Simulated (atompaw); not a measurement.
# Pm: generating and testing a PAW (atompaw) potential

Task: generate the file, and judge it by its logarithmic derivatives, its ghosts and its cutoff.

Program: atompaw 4.2.0.5. Reference atom: PBE, scalar-relativistic, spherical and spin-unpolarised. All values are calculated.

## (1) Settings

Typed settings, in words:

| Property | Result |
| --- | --- |
| element | promethium (Pm, Z = 61) |
| type | PAW |
| frozen core | [Kr] 4d10 |
| valence charge | 15 |
| reference configuration | 4f5 5s2 5p6 5d0 6s2 6p0 |
| partial waves | 5s (bound): rc 1.60 bohr; 6s (bound): rc 3.00 bohr; 5p (bound): rc 2.85 bohr; 6p (bound, empty): rc 3.00 bohr; 5d (bound, empty): rc 3.00 bohr; 5d channel at 1.95 Ry: rc 3.00 bohr; 4f (bound): rc 1.20 bohr; 4f channel at 2.5 Ry: rc 1.20 bohr |
| local potential | bessel scheme, radius 2.60 bohr |
| core correction | smooth core density matched at 2.05 bohr |
| augmentation charge | besselshape compensation charge, radius 2.40 bohr; PAW radius 3.00 bohr; waves and projectors: custom rrkj vanderbiltortho |

## (2) Generating the potential

Input file Pm.input:

```
Pm 61
GGA-PBE scalarrelativistic loggrid 2001 logderivrange -5 5 251
6 6 5 4 0 0
6 1 0
5 2 0
4 3 5
0 0 0
c
c
c
c
v
v
c
c
c
v
v
c
c
v
v
3
3.00 2.40 2.60 2.05
n
n
y
1.95
n
y
2.5
n
custom rrkj vanderbiltortho besselshape
bessel
1.60
3.00
2.85
3.00
3.00
3.00
1.20
1.20
PWSCFOUT
UPFDX 0.0125d0 UPFXMIN -7.d0 UPFZMESH 61.d0
END
```

Launch:

```console
$ atompaw < Pm.input > Pm.log
```

What the program wrote to the file Pm (summary file):

```text
 Completed calculations for Pm (AE)

 Exchange-correlation type: GGA, Perdew-Burke-Ernzerhof

 Radial integration grid is logarithmic 
 r0 =   1.1058793E-04 h =   6.7458638E-03   n =      2001 rmax =   8.0000000E+01

 Scalar relativistic calculation

 AEatom converged in  57 iterations
   nz     =  61.00
   delta  =       1.641289256179E-15

 All Electron Orbital energies:         
  n  l      occupancy      energy
  1  0      2.0000000E+00 -3.3092408E+03
  2  0      2.0000000E+00 -5.3803790E+02
  3  0      2.0000000E+00 -1.1732819E+02
  4  0      2.0000000E+00 -2.3328206E+01
  5  0      2.0000000E+00 -3.0776446E+00
  6  0      2.0000000E+00 -2.6037680E-01
  2  1      6.0000000E+00 -4.8045542E+02
  3  1      6.0000000E+00 -9.9250283E+01
  4  1      6.0000000E+00 -1.7397065E+01
  5  1      6.0000000E+00 -1.6664010E+00
  6  1      0.0000000E+00 -8.9681363E-02
  3  2      1.0000000E+01 -7.4484697E+01
  4  2      1.0000000E+01 -9.0226417E+00
  5  2      0.0000000E+00 -1.3255915E-01
  4  3      5.0000000E+00 -1.5829904E-01

 Total energy
   Total                    :   -20041.13176808428398

 ---
 Completed calculations for Pm (SC)

 Exchange-correlation type: GGA, Perdew-Burke-Ernzerhof

 Radial integration grid is logarithmic 
 r0 =   1.1058793E-04 h =   6.7458638E-03   n =      2001 rmax =   8.0000000E+01

 Scalar relativistic calculation

 SCatom converged in   5 iterations
   nz     =  61.00
   delta  =       6.100767765024E-15

 Valence Electron Orbital energies:         
  n  l      occupancy      energy
   5  0      2.0000000E+00 -3.0776446E+00
   6  0      2.0000000E+00 -2.6037680E-01
   5  1      6.0000000E+00 -1.6664010E+00
   6  1      0.0000000E+00 -8.9681368E-02
   5  2      0.0000000E+00 -1.3255915E-01
   4  3      5.0000000E+00 -1.5829904E-01

 Total energy
   Total                    :   -20041.13176809407014
   Valence                  :     -568.87748335716833

 PAW parameters: 
       lmax =            3
         rc =    3.0147036244253580     
        irc =         1515
   rc_shape =    2.4130195122815716     
    rc_vloc =    2.6164875860623056     
    rc_core =    2.0523184129486016     
   Vloc: truncated form - Vps(r)=A.sin(qr)/r for r<rc
   Projector type: RRKJ pseudization + Vanderbilt ortho.
   Bessel compensation charge shape zeroed at   2.4130E+00

 Number of basis functions     8
 No.   n  nodes  l      Energy         Cp coeff         Occ
  1    5    4    0   -0.3077645E+01 -0.4212810E+00  0.2000000E+01
  2    6    5    0   -0.2603768E+00  0.1058659E+02  0.2000000E+01
  3    5    3    1   -0.1666401E+01 -0.1501909E+01  0.6000000E+01
  4    6    4    1   -0.8968137E-01 -0.3615899E+01  0.0000000E+00
  5    5    2    2   -0.1325591E+00 -0.4792047E+01  0.0000000E+00
  6  999    3    2    0.1950000E+01 -0.2525591E+00  0.0000000E+00
  7    4    0    3   -0.1582990E+00 -0.3128880E+00  0.5000000E+01
  8  999    1    3    0.2500000E+01 -0.2644907E+00  0.0000000E+00

 Eigenvalues of overlap operator (in the basis of projectors):
    1        9.14047123E-02
    2        1.50956569E-01
    3        3.44499277E-01
    4        2.85676202E+00
    5        6.28764185E+00
    6        9.33118905E+00
    7        2.78299072E+01
    8        2.92840824E+01

 Orbital leakage outside PAW augmentation regions
   orb  is_core?  %out_of_sphere
   1 0    T           0.00
   2 0    T           0.00
   3 0    T           0.00
   4 0    T           0.00
   5 0    F           0.60
   6 0    F          82.57
   2 1    T           0.00
   3 1    T           0.00
   4 1    T           0.00
   5 1    F           3.17
   6 1    F          95.32
   3 2    T           0.00
   4 2    T           0.00
   5 2    F          48.64
   4 3    F           2.19

 Summary of PAW energies
   Total valence energy     :   -568.87834302635360
   Smooth energy            :     86.10110324439430
   One center               :   -654.97944627074787
   Smooth kinetic           :     58.88843429005463
   Vloc energy              :     28.15706182019769
   Smooth exch-corr         :    -12.42809838048016
   One-center xc            :   -444.81756998873641
```

Run time: 18 s. Hardware: 1 thread, shared host.

All-electron and pseudo partial waves u(r) = r·R(r), from the program's wave files:

```
r (bohr)    5d AE   5d PS
   0.115   0.1348  0.0004
   0.231   0.0750  0.0028
   0.346  -0.1105  0.0092
   0.462  -0.2196  0.0214
   0.577  -0.2211  0.0401
   0.692  -0.1517  0.0660
   0.808  -0.0481  0.0996
   0.923   0.0625  0.1394
   1.038   0.1673  0.1847
   1.154   0.2609  0.2343
   1.269   0.3395  0.2855
   1.385   0.4042  0.3369
   1.500   0.4549  0.3858
   1.615   0.4937  0.4307
   1.731   0.5225  0.4703
   1.846   0.5424  0.5027
   1.962   0.5552  0.5280
   2.077   0.5621  0.5455
   2.192   0.5643  0.5558
   2.308   0.5628  0.5598
   2.423   0.5585  0.5584
   2.538   0.5520  0.5529
   2.654   0.5437  0.5446
   2.769   0.5342  0.5346
   2.885   0.5237  0.5238
   3.000   0.5126  0.5126
```

## (3) Does it scatter like the atom?

Taken from the files of the generation run. The phase is arctan(r·u′/u) with u = r·R, unwrapped, with energies in Ry. A pole is an energy at which the radial function vanishes at the test radius. The pseudo phase is shifted by a multiple of π to meet the all-electron one at the reference energy. Levels narrower than the energy grid can be missing from the poles. The last column is the largest difference on the grid between −1 and +1 Ry.

| channel | radius (bohr) | reference (Ry) | poles AE | poles PS | window around the reference with phases within 0.05 rad (Ry) | largest difference near zero (rad) |
| --- | --- | --- | --- | --- | --- | --- |
| s | 3.02 | -0.26 | -3.02, 2.55 | -3.02, 2.24 | below 2.9 | 0.018 |
| p | 3.02 | -0.09 | -1.49, 3.78 | -1.49, 2.81 | below 0.8 | 0.128 |
| d | 3.02 | -0.13 | 0.67 | 0.67 | below 2.8 | 0.002 |
| f | 3.02 | -0.16 | -0.11, 3.31 | -0.11, 3.32 | the whole range | 0.006 |

Phases (rad) along the scan:

```csv
E (Ry),p AE,p PS,d AE,d PS
-5.00,1.409,1.408,1.419,1.418
-4.52,1.399,1.397,1.411,1.410
-4.04,1.385,1.383,1.401,1.400
-3.56,1.367,1.365,1.389,1.388
-3.08,1.341,1.339,1.374,1.373
-2.60,1.295,1.292,1.354,1.353
-2.12,1.151,1.147,1.326,1.325
-1.64,-1.354,-1.354,1.283,1.282
-1.16,-1.716,-1.717,1.205,1.203
-0.68,-1.811,-1.812,1.000,0.998
-0.20,-1.909,-1.909,-0.203,-0.204
0.28,-2.078,-2.079,-1.379,-1.380
0.76,-2.522,-2.564,-1.597,-1.598
1.24,-3.653,-3.822,-1.707,-1.708
1.72,-4.287,-4.397,-1.815,-1.815
2.20,-4.497,-4.589,-1.990,-1.991
2.68,-4.597,-4.691,-2.490,-2.509
3.16,-4.657,-4.768,-3.789,-3.855
3.64,-4.701,-4.848,-4.338,-4.377
4.12,-4.737,-4.964,-4.512,-4.543
4.60,-4.771,-5.217,-4.596,-4.626
```

## (4) Plane-wave convergence, by spherical Bessel functions

This step uses the generator's waves and projectors in a separate script. Basis: spherical Bessel functions vanishing at 20 bohr, q² up to the cutoff; potential fixed at the reference.

All-electron valence levels (Ry): 5s -3.0776, 6s -0.2604, 5p -1.6664, 6p -0.0897, 5d -0.1326, 4f -0.1583. The lowest levels of each channel (Ry) by cutoff; the last column sums, over occupied levels, occupation times the distance from the level at 400 Ry. A positive value at high cutoff is not a bound level.

```csv
cutoff (Ry),s #1,s #2,p #1,p #2,d #1,f #1,Σ f·Δε (mRy)
8,-3.0708,-0.2603,-1.6632,-0.0722,-0.1300,0.0900,1274.3
18,-3.0768,-0.2604,-1.6664,-0.0893,-0.1325,0.0900,1243.3
30,-3.0774,-0.2604,-1.6664,-0.0896,-0.1326,0.0900,1241.6
50,-3.0776,-0.2604,-1.6664,-0.0896,-0.1326,0.0894,1238.4
70,-3.0776,-0.2604,-1.6664,-0.0896,-0.1326,-0.0997,292.6
100,-3.0777,-0.2604,-1.6664,-0.0896,-0.1326,-0.1563,9.6
110,-3.0777,-0.2604,-1.6664,-0.0896,-0.1326,-0.1564,9.3
160,-3.0777,-0.2604,-1.6664,-0.0896,-0.1326,-0.1580,1.0
200,-3.0777,-0.2604,-1.6664,-0.0896,-0.1326,-0.1581,0.6
260,-3.0777,-0.2604,-1.6664,-0.0896,-0.1326,-0.1582,0.2
400,-3.0777,-0.2604,-1.6664,-0.0896,-0.1326,-0.1583,0.0
```

The sum stays within 10 mRy from 100 Ry and within 1 mRy from 200 Ry. The sum leaves out empty levels, which can need more. Ghost test: no level below the all-electron spectrum of its channel (s, p, d, f tested).

## (5) Outcome

| quantity | value |
| --- | --- |
| cutoffs for 10 and 1 mRy, occupied levels | 100 Ry and 200 Ry |
| bound ghosts | none found |
| largest phase difference near zero energy, channels read | 0.128 rad |
| lowest eigenvalue of the overlap (Bessel basis) | 0.093 (p) |
| share of valence orbitals outside the PAW sphere | 5s 1 %, 6s 83 %, 5p 3 %, 6p 95 %, 5d 49 %, 4f 2 % |
| UPF file | written |

It counts as hard, with 100 Ry needed at the looser tolerance. The slowest occupied level is 4f: taken alone it needs 140 Ry to come within 1 mRy, against 15 Ry for 5s. It is free of bound ghosts as far as tested. Near zero energy the largest phase difference among the channels read is 0.13 rad, in the p channel. These are tests on the free atom; a crystal test is still owed.
